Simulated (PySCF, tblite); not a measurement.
**C₅H₁₁AsOSi: geometry, infrared bands and NMR shifts**

What infrared bands and NMR shifts should C₅H₁₁AsOSi (`C=C([SiH3])[C@H](C=O)C[AsH2]`) show?

The runs use tblite 0.8.0 and PySCF 2.14.0, with density-fitted response routines of our own; the level of theory stands in each step. All values are computed, except where a source is named. Atoms count from 0, in the outputs and in this text.

### 1 The molecule as given

19 atoms, charge 0, multiplicity 1; geometry from: force field or distance geometry start.

Bonds of the start (Å): C0–C1 1.34, C1–Si2 1.83, C1–C3 1.48, C3–C4 1.50, C4–O5 1.23, C3–C6 1.50, C6–As7 1.98, C0–H8 1.08, C0–H9 1.11, Si2–H10 1.48, Si2–H11 1.45, Si2–H12 1.49, C3–H13 1.11, C4–H14 1.07, C6–H15 1.11, C6–H16 1.09, As7–H17 1.56, As7–H18 1.55.

### 2 Optimising the geometry with GFN2-xTB

What the job is given:

```
{"job": {"kind": "relax", "xc": "GFN2-xTB", "basis": "xTB"}, "charge": 0, "multiplicity": 1}
C     -1.262400    -0.976000     1.221800
C     -0.983100    -0.263300     0.122000
Si    -2.080200     1.149100    -0.255800
C      0.165700    -0.553100    -0.768400
C      0.888800    -1.730500    -0.185200
O      0.992600    -2.745300    -0.866100
C      1.160300     0.564800    -0.888200
As     1.961500     1.045900     0.857600
H     -0.693900    -1.829500     1.559700
H     -2.144000    -0.697800     1.843900
H     -2.570900     1.697600     1.032800
H     -1.467600     2.165800    -1.085700
H     -3.307300     0.564800    -0.878100
H     -0.260100    -0.857000    -1.750900
H      1.320100    -1.698400     0.796600
H      2.003400     0.155600    -1.481700
H      0.784500     1.435200    -1.422500
H      3.090800     0.048300     1.257800
H      2.391700     2.532900     0.882900
```

On the command line:

```console
$ OMP_NUM_THREADS=1 python probes_run.py task.json out
```

One launch serves the whole session: the jobs run in the order shown.

Output:

```text
step      E/eV     max force
  0    -662.67042    3.656
  1    -663.05511    4.031
  2    -663.41816    1.492
  3    -663.63633    1.175
  4    -663.78710    1.082
  5    -663.87504    0.918
  6    -663.97319    0.817
  7    -664.03123    0.506
  8    -664.04906    0.359
  9    -664.06554    0.282
 10    -664.07665    0.289
 11    -664.08875    0.345
 12    -664.09639    0.359
 13    -664.10376    0.285
 14    -664.11119    0.209
 15    -664.11798    0.196
 16    -664.12209    0.123
 17    -664.12415    0.093
 18    -664.12543    0.073
 19    -664.12658    0.082
 20    -664.12770    0.083
 21    -664.12887    0.088
 22    -664.13010    0.088
 23    -664.13127    0.096
 24    -664.13219    0.077
 25    -664.13290    0.056
 26    -664.13352    0.063
 27    -664.13416    0.071
 28    -664.13482    0.074
 29    -664.13538    0.062
 30    -664.13580    0.057
 31    -664.13611    0.036
 32    -664.13637    0.044
 33    -664.13661    0.034
 34    -664.13682    0.040
 35    -664.13700    0.037
 36    -664.13716    0.033
 37    -664.13731    0.030
 38    -664.13745    0.029
 39    -664.13760    0.035
 40    -664.13776    0.039
 41    -664.13792    0.029
 42    -664.13809    0.039
 43    -664.13825    0.038
 44    -664.13839    0.028
 45    -664.13853    0.032
 46    -664.13866    0.030
 47    -664.13880    0.033
 48    -664.13896    0.028
 49    -664.13916    0.039
 50    -664.13944    0.051
 51    -664.13982    0.051
 52    -664.14022    0.058
 53    -664.14057    0.045
 54    -664.14082    0.043
 55    -664.14102    0.037
 56    -664.14123    0.035
 57    -664.14143    0.103
 58    -664.14165    0.042
 59    -664.14182    0.026
 60    -664.14198    0.030
 61    -664.14207    0.027
 62    -664.14222    0.030
 63    -664.14235    0.043
 64    -664.14248    0.026
 65    -664.14261    0.030
 66    -664.14277    0.038
 67    -664.14300    0.050
 68    -664.14334    0.078
 69    -664.14372    0.074
 70    -664.14403    0.058
 71    -664.14428    0.033
 72    -664.14454    0.045
 73    -664.14487    0.055
 74    -664.14521    0.087
 75    -664.14572    0.083
 76    -664.14619    0.055
 77    -664.14687    0.065
 78    -664.14722    0.065
 79    -664.14799    0.180
 80    -664.14888    0.094
 81    -664.14982    0.078
 82    -664.15145    0.193
 83    -664.15235    0.106
 84    -664.15367    0.102
 85    -664.15554    0.184
 86    -664.15663    0.144
 87    -664.15758    0.145
 88    -664.15945    0.060
 89    -664.15997    0.062
 90    -664.16157    0.108
 91    -664.16253    0.071
 92    -664.16322    0.051
 93    -664.16361    0.063
 94    -664.16404    0.049
 95    -664.16465    0.067
 96    -664.16578    0.068
 97    -664.16639    0.063
 98    -664.16683    0.057
 99    -664.16723    0.054
100    -664.16784    0.050
101    -664.16863    0.076
102    -664.16953    0.088
103    -664.17042    0.088
104    -664.17134    0.078
105    -664.17240    0.073
106    -664.17363    0.077
107    -664.17495    0.161
108    -664.17615    0.123
109    -664.17745    0.120
110    -664.17858    0.146
111    -664.17899    0.130
112    -664.17957    0.053
113    -664.17993    0.079
114    -664.18031    0.065
115    -664.18073    0.046
116    -664.18110    0.043
117    -664.18145    0.035
118    -664.18177    0.037
119    -664.18211    0.041
120    -664.18247    0.051
121    -664.18283    0.066
122    -664.18320    0.073
123    -664.18360    0.063
124    -664.18400    0.044
125    -664.18435    0.040
126    -664.18460    0.033
127    -664.18479    0.045
128    -664.18496    0.047
129    -664.18514    0.045
130    -664.18533    0.039
131    -664.18552    0.033
132    -664.18573    0.038
133    -664.18590    0.039
134    -664.18618    0.046
135    -664.18652    0.046
136    -664.18694    0.051
137    -664.18739    0.058
138    -664.18789    0.065
139    -664.18845    0.066
140    -664.18901    0.066
141    -664.18958    0.074
142    -664.19019    0.060
143    -664.19080    0.044
144    -664.19132    0.043
145    -664.19176    0.043
146    -664.19217    0.044
147    -664.19259    0.050
148    -664.19295    0.056
149    -664.19339    0.052
150    -664.19379    0.052
151    -664.19402    0.039
152    -664.19420    0.043
153    -664.19435    0.034
154    -664.19456    0.039
155    -664.19484    0.051
156    -664.19522    0.044
157    -664.19553    0.042
158    -664.19566    0.059
159    -664.19594    0.027
160    -664.19610    0.027
161    -664.19630    0.041
162    -664.19649    0.040
163    -664.19680    0.081
164    -664.19721    0.078
165    -664.19763    0.074
166    -664.19792    0.034
167    -664.19814    0.036
168    -664.19834    0.037
169    -664.19853    0.038
170    -664.19872    0.037
171    -664.19891    0.039
172    -664.19908    0.038
173    -664.19925    0.029
174    -664.19945    0.033
175    -664.19967    0.035
176    -664.19991    0.034
177    -664.20008    0.033
178    -664.20020    0.025
179    -664.20029    0.020
180    -664.20037    0.022
181    -664.20044    0.018
182    -664.20052    0.021
183    -664.20059    0.023
184    -664.20065    0.018
185    -664.20070    0.011
186    -664.20073    0.010
```

Along the way: (not every step is listed)

| step | energy from step 0 (eV) | largest force (eV/Å) |
| --- | --- | --- |
| 0 | 0.0000 | 3.6562 |
| 1 | -0.3847 | 4.0314 |
| 2 | -0.7477 | 1.4915 |
| 3 | -0.9659 | 1.1753 |
| 4 | -1.1167 | 1.0820 |
| 5 | -1.2046 | 0.9180 |
| 6 | -1.3028 | 0.8170 |
| 7 | -1.3608 | 0.5058 |
| 8 | -1.3786 | 0.3592 |
| 25 | -1.4625 | 0.0559 |
| 42 | -1.4677 | 0.0393 |
| 59 | -1.4714 | 0.0256 |
| 76 | -1.4758 | 0.0546 |
| 93 | -1.4932 | 0.0625 |
| 110 | -1.5082 | 0.1457 |
| 127 | -1.5144 | 0.0445 |
| 144 | -1.5209 | 0.0427 |
| 161 | -1.5259 | 0.0413 |
| 178 | -1.5298 | 0.0255 |
| 181 | -1.5300 | 0.0182 |
| 182 | -1.5301 | 0.0212 |
| 183 | -1.5302 | 0.0233 |
| 184 | -1.5302 | 0.0175 |
| 185 | -1.5303 | 0.0114 |
| 186 | -1.5303 | 0.0095 |

Distances of close pairs at the start and the end, largest changes first:

| bond | before (Å) | after (Å) | change (Å) |
| --- | --- | --- | --- |
| C1–Si2 | 1.828 | 1.892 | +0.064 |
| As7–H17 | 1.559 | 1.505 | -0.054 |
| As7–H18 | 1.548 | 1.502 | -0.046 |
| C4–H14 | 1.073 | 1.116 | +0.043 |
| C0–H9 | 1.114 | 1.078 | -0.036 |
| C1–C3 | 1.482 | 1.517 | +0.035 |
| Si2–H12 | 1.495 | 1.463 | -0.031 |
| C3–C6 | 1.501 | 1.531 | +0.029 |

The next job starts from the end point, and lists it.

### 3 Infrared spectrum with GFN2-xTB

What the job is given:

```
{"job": {"kind": "ir", "xc": "GFN2-xTB", "basis": "xTB"}, "charge": 0, "multiplicity": 1}
C     -0.971279    -0.434352     1.521046
C     -0.995016    -0.102730     0.235550
Si    -2.453350     0.813457    -0.547753
C      0.155055    -0.405120    -0.706715
C      0.647710    -1.795750    -0.444932
O      0.351777    -2.769985    -1.074417
C      1.260772     0.640333    -0.542726
As     2.144743     0.655525     1.240484
H     -0.167834    -0.985210     1.992087
H     -1.795053    -0.176805     2.166690
H     -3.408607     1.161523     0.500849
H     -1.942796     2.025828    -1.197937
H     -3.051506    -0.060899    -1.557352
H     -0.225484    -0.370646    -1.735977
H      1.330493    -1.866814     0.434831
H      2.012115     0.506837    -1.326177
H      0.811343     1.629538    -0.679692
H      3.266251    -0.270612     0.853891
H      3.020864     1.815133     0.860788
```

Output:

```text
mode    cm-1     km/mol
  1      26.1      0.33
  2      53.9      3.49
  3      66.8      3.61
  4      83.4      0.23
  5     132.6      1.52
  6     172.1      0.51
  7     190.6      0.67
  8     221.0      0.97
  9     298.1      4.47
 10     332.5      2.85
 11     381.8      1.71
 12     412.4      9.81
 13     513.5     29.36
 14     551.8     66.56
 15     561.8     24.32
 16     595.1     74.17
 17     658.7      2.42
 18     685.4      5.08
 19     707.2     21.03
 20     762.5    170.98
 21     782.2    108.17
 22     785.2    156.33
 23     790.2    416.50
 24     847.9     62.32
 25     901.2     26.23
 26     910.8     16.42
 27     949.8      2.42
 28    1002.4     21.68
 29    1028.6    129.59
 30    1087.6     12.12
 31    1132.0      5.44
 32    1169.8      6.27
 33    1198.2     21.56
 34    1282.3      5.08
 35    1284.1     10.82
 36    1367.1     14.99
 37    1414.3      1.87
 38    1446.8      1.90
 39    1662.6     12.52
 40    1791.8    385.15
 41    1908.6    769.54
 42    1933.6    614.83
 43    2231.9    293.00
 44    2268.3    231.66
 45    2289.9    303.81
 46    2657.2    155.22
 47    2904.3     41.16
 48    2920.7     48.69
 49    2935.8     32.60
 50    3035.6     52.43
 51    3101.5     26.51
```

Which atoms move in the most intense modes:

| cm⁻¹ | km/mol | atoms |
| --- | --- | --- |
| 762 | 171.0 | H10 55 %, H12 31 % |
| 790 | 416.5 | H11 24 %, H12 20 %, H18 14 %, H10 13 % |
| 1792 | 385.1 | C4 60 %, O5 39 % |
| 1909 | 769.5 | H17 93 % |
| 1934 | 614.8 | H18 93 % |
| 2232 | 293.0 | H11 96 % |
| 2268 | 231.7 | H12 95 % |
| 2290 | 303.8 | H10 95 % |

### 4 Nuclear shieldings: PBE0/pcSseg-1

Same as in step 3 but for these lines:

```diff
@@ -1,2 +1,2 @@
-{"job": {"kind": "ir", "xc": "GFN2-xTB", "basis": "xTB"}, "charge": 0, "multiplicity": 1}
+{"job": {"kind": "nmr", "xc": "PBE0", "basis": "pcSseg-1"}, "charge": 0, "multiplicity": 1}
 C     -0.971279    -0.434352     1.521046
```

Level: GIAO PBE0/pcSseg-1 NMR shielding, non-relativistic, gas phase.

Output:

```text
coarse grid: 72016 points
cycle   1  E = -2796.5494474315  dE =  3.309e-02  |g| = 1.016e+00  |ddm| = 4.020e+00
cycle   2  E = -2796.1903617754  dE =  3.591e-01  |g| = 1.634e+00  |ddm| = 2.178e+00
cycle   3  E = -2796.6621436076  dE = -4.718e-01  |g| = 3.518e-01  |ddm| = 1.819e+00
cycle   4  E = -2796.6831627308  dE = -2.102e-02  |g| = 9.191e-02  |ddm| = 3.093e-01
cycle   5  E = -2796.6846596250  dE = -1.497e-03  |g| = 3.034e-02  |ddm| = 1.159e-01
cycle   6  E = -2796.6848872171  dE = -2.276e-04  |g| = 1.067e-02  |ddm| = 3.789e-02
cycle   7  E = -2796.6849135568  dE = -2.634e-05  |g| = 3.085e-03  |ddm| = 1.121e-02
cycle   8  E = -2796.6849156478  dE = -2.091e-06  |g| = 9.258e-04  |ddm| = 3.054e-03
final grid: 151344 points
cycle   9  E = -2796.6850285553  dE =  1.574e-07  |g| = 1.577e-03  |ddm| = 4.131e-03
cycle  10  E = -2796.6850272452  dE =  1.310e-06  |g| = 3.016e-03  |ddm| = 3.328e-03
cycle  11  E = -2796.6850290528  dE = -1.808e-06  |g| = 2.869e-04  |ddm| = 2.262e-03
cycle  12  E = -2796.6850290702  dE = -1.739e-08  |g| = 2.752e-05  |ddm| = 2.679e-04
cycle  13  E = -2796.6850290703  dE = -1.401e-10  |g| = 1.170e-05  |ddm| = 3.639e-05
converged SCF energy = -2796.6850290703

GIAO shielding tensors (ppm)
atom      isotropic    diamagn.    paramagn.     s11        s22        s33       span
  0 C       44.747     253.380    -208.633    -69.125     41.142    162.225    231.350
  1 C       33.820     261.527    -227.707    -71.651     11.154    161.957    233.607
  2 Si     414.686     881.020    -466.334    360.105    417.325    466.628    106.523
  3 C      135.279     249.871    -114.592    127.655    130.276    147.906     20.251
  4 C      -20.124     250.495    -270.619   -114.243    -33.589     87.460    201.703
  5 O     -361.691     396.717    -758.408  -1003.546   -432.295    350.768   1354.314
  6 C      167.327     247.985     -80.658    150.524    168.874    182.583     32.059
  7 As    1771.704    2874.651   -1102.948   1625.898   1735.038   1954.176    328.278
  8 H       25.213      31.568      -6.356     20.341     24.930     30.367     10.026
  9 H       25.315      30.483      -5.168     22.456     25.165     28.325      5.869
 10 H       27.699      29.083      -1.384     24.283     26.070     32.743      8.460
 11 H       27.420      29.584      -2.163     23.826     27.125     31.311      7.485
 12 H       27.416      29.211      -1.795     23.960     25.835     32.453      8.492
 13 H       28.708      33.916      -5.208     25.297     27.840     32.987      7.690
 14 H       21.407      30.466      -9.059     18.362     20.025     25.834      7.472
 15 H       28.956      31.013      -2.057     21.368     28.743     36.757     15.389
 16 H       30.205      31.695      -1.490     23.626     29.753     37.236     13.610
 17 H       28.430      29.395      -0.964     20.864     23.959     40.469     19.605
 18 H       28.757      28.671       0.086     21.294     24.094     40.885     19.590
```

Wall time 64 s (1 thread of Arm Neoverse V1, shared host); peak memory 0.99 GiB.

Shifts follow as δ = σ(reference) − σ, with reference shieldings (ppm) from runs at the same level and on the same kind of geometry: ¹H TMS 31.72, ¹³C TMS 186.9, ²⁹Si TMS 349.2, ¹⁷O H2O 336.1, ⁷⁵As AsH3 1989. The references are single molecules in the gas phase, so shifts against H2O, NH3, PH3, H3PO4 or CFCl3 are not on the usual liquid scales and can be off by tens of ppm. Shifts against hydride references such as AlH4− lie on their own scale. Atoms listed in one row are averaged.

| atoms | environment | σ (ppm) | δ (ppm) |
| --- | --- | --- | --- |
| C4 | aldehyde carbonyl carbon | -20.1 | 207.0 |
| C1 | fully substituted alkene carbon | 33.8 | 153.1 |
| C0 | terminal =CH2 carbon | 44.7 | 142.2 |
| C3 | sp3 CH α to a carbonyl | 135.3 | 51.6 |
| C6 | sp3 CH2 bonded to As | 167.3 | 19.6 |
| H14 | hydrogen on an aldehyde carbonyl carbon | 21.41 | 10.31 |
| H8 | hydrogen on a terminal =CH2 carbon | 25.21 | 6.50 |
| H9 | hydrogen on a terminal =CH2 carbon | 25.32 | 6.40 |
| H10, H11, H12 | hydrogen on a silicon bonded to C | 27.51 | 4.21 |
| H17, H18 | hydrogen on an arsenic bonded to C | 28.59 | 3.12 |
| H13 | hydrogen on an sp3 CH α to a carbonyl | 28.71 | 3.01 |
| H15 | hydrogen on an sp3 CH2 bonded to As | 28.96 | 2.76 |
| H16 | hydrogen on an sp3 CH2 bonded to As | 30.20 | 1.51 |
| Si2 | silicon bonded to C, 3 H | 414.7 | -65.5 |
| O5 | aldehyde oxygen | -361.7 | 697.8 |
| As7 | arsenic bonded to C, 2 H | 1772 | 217 |

Charges from the same density, by scheme (e):

| atoms | Mulliken | IAO | Hirshfeld | ESP fit |
| --- | --- | --- | --- | --- |
| C0 | -0.06 | -0.29 | -0.09 | -0.49 |
| C1 | -0.50 | -0.25 | -0.08 | -0.03 |
| Si2 | 0.57 | 0.60 | 0.31 | 0.41 |
| C3 | -0.28 | -0.16 | -0.04 | 0.13 |
| C4 | 0.32 | 0.28 | 0.13 | 0.47 |
| O5 | -0.34 | -0.38 | -0.22 | -0.48 |
| C6 | -0.28 | -0.43 | -0.11 | -0.24 |
| As7 | -0.05 | 0.20 | 0.15 | -0.14 |

Mayer bond orders: C0–C1 1.95, C1–Si2 0.86, C1–C3 0.97, C3–C4 0.94, C4–O5 2.04, C3–C6 1.00, C6–As7 1.00.

The fields below are evaluated on a grid from the run's orbitals.

Frontier orbitals at PBE0/pcSseg-1, with the share of their density that lies nearest to each atom:

| orbital | energy (eV) | lies on |
| --- | --- | --- |
| HOMO | -7.30 | O5 47 %; H14 11 %; C3 10 % |
| LUMO | -0.88 | C4 37 %; O5 28 %; H14 8 % |

ELF in a plane through or near 5 of the atoms.

Ten even steps from ' ' (0.00) to '@' (1.00):
```
                                                        
                                                        
                                                        
                                  ::++**--              
                      ==%%%%..  ..@@@@@@@@==            
            ..      ..%%@@@@**  ::@@@@@@@@**            
                  ..==@@@@@@##  ..@@@@@@@@++..          
                ..==++++@@@@::    **@@##**::..          
        ..--::..::**--====++....::==  **++..::..        
      ..##@@%%--..==++##%%********%%::--::++==..        
      ..##@@@@==......--++::%%%%**%%**::==%%++..        
        --##**    ..::--********++++==::==++--..        
                ++@@@@%%++++....----..    ..            
                @@@@@@@@++==..    ..                    
                **%%##++--==::                          
                  ..    ..::..                          
                                                        
                                                        
                                                        
                                                        
```
The map spans 12.1 Å across and 10.0 Å up, centred on the molecule. Atoms in the plane (x, y in Å): Si2 (2.6, 0.6), C6 (-1.1, 0.9), H11 (2.3, 2.0), H14 (-1.6, -1.7), H16 (-0.6, 1.8).

On the surface of density 0.002 e/bohr³ the electrostatic potential runs from -1.56 V near O5 to 1.08 V near H12.

### 5 What came out

```
                                                              quantity                                                value
                             strongest single infrared mode (GFN2-xTB)                                1909 cm⁻¹, 770 km/mol
                                          zero-point energy (GFN2-xTB)                                        83.5 kcal/mol
                                ¹³C shifts against TMS (PBE0/pcSseg-1)                  207.0, 153.1, 142.2, 51.6, 19.6 ppm
¹H shifts against TMS (PBE0/pcSseg-1, means over atoms taken as alike)  10.31, 6.50, 6.40, 4.21, 3.12, 3.01, 2.76, 1.51 ppm
                               ²⁹Si shifts against TMS (PBE0/pcSseg-1)                                            -65.5 ppm
                                ¹⁷O shifts against H2O (PBE0/pcSseg-1)                                            697.8 ppm
                              ⁷⁵As shifts against AsH3 (PBE0/pcSseg-1)                                              217 ppm
                                 surface potential, least and greatest                                   -1.56 V and 1.08 V
```

**Reading.** Relaxing lowered the energy by 1.530 eV in 186 steps; the close pair that moved most is C1–Si2, from 1.828 to 1.892 Å. All 51 modes are real, so the xTB geometry is a minimum. The strongest single mode, at 1909 cm⁻¹, moves mainly H17. GFN2-xTB is a fitted tight-binding method: band positions and strengths are rough. Its intensities can rank the bands wrongly. C4 (aldehyde carbonyl carbon) lies farthest downfield among carbon, at 207.0 ppm; the double bond to the heteroatom, with no lone-pair donor beside it, deshields it most. H14 (hydrogen on an aldehyde carbonyl carbon) lies farthest downfield among hydrogen, at 10.31 ppm; the formyl region, downfield of aromatic protons. At PBE0/pcSseg-1: The widest tensor belongs to O5: span 1354 ppm, with a paramagnetic part of -758 ppm. At PBE0/pcSseg-1, counted by nearest atom on the grid, the HOMO lies on O5 47 %; H14 11 %, the LUMO on C4 37 %; O5 28 %. Spin-orbit coupling is left out, which matters for shieldings and couplings at and beside the heavy atoms.
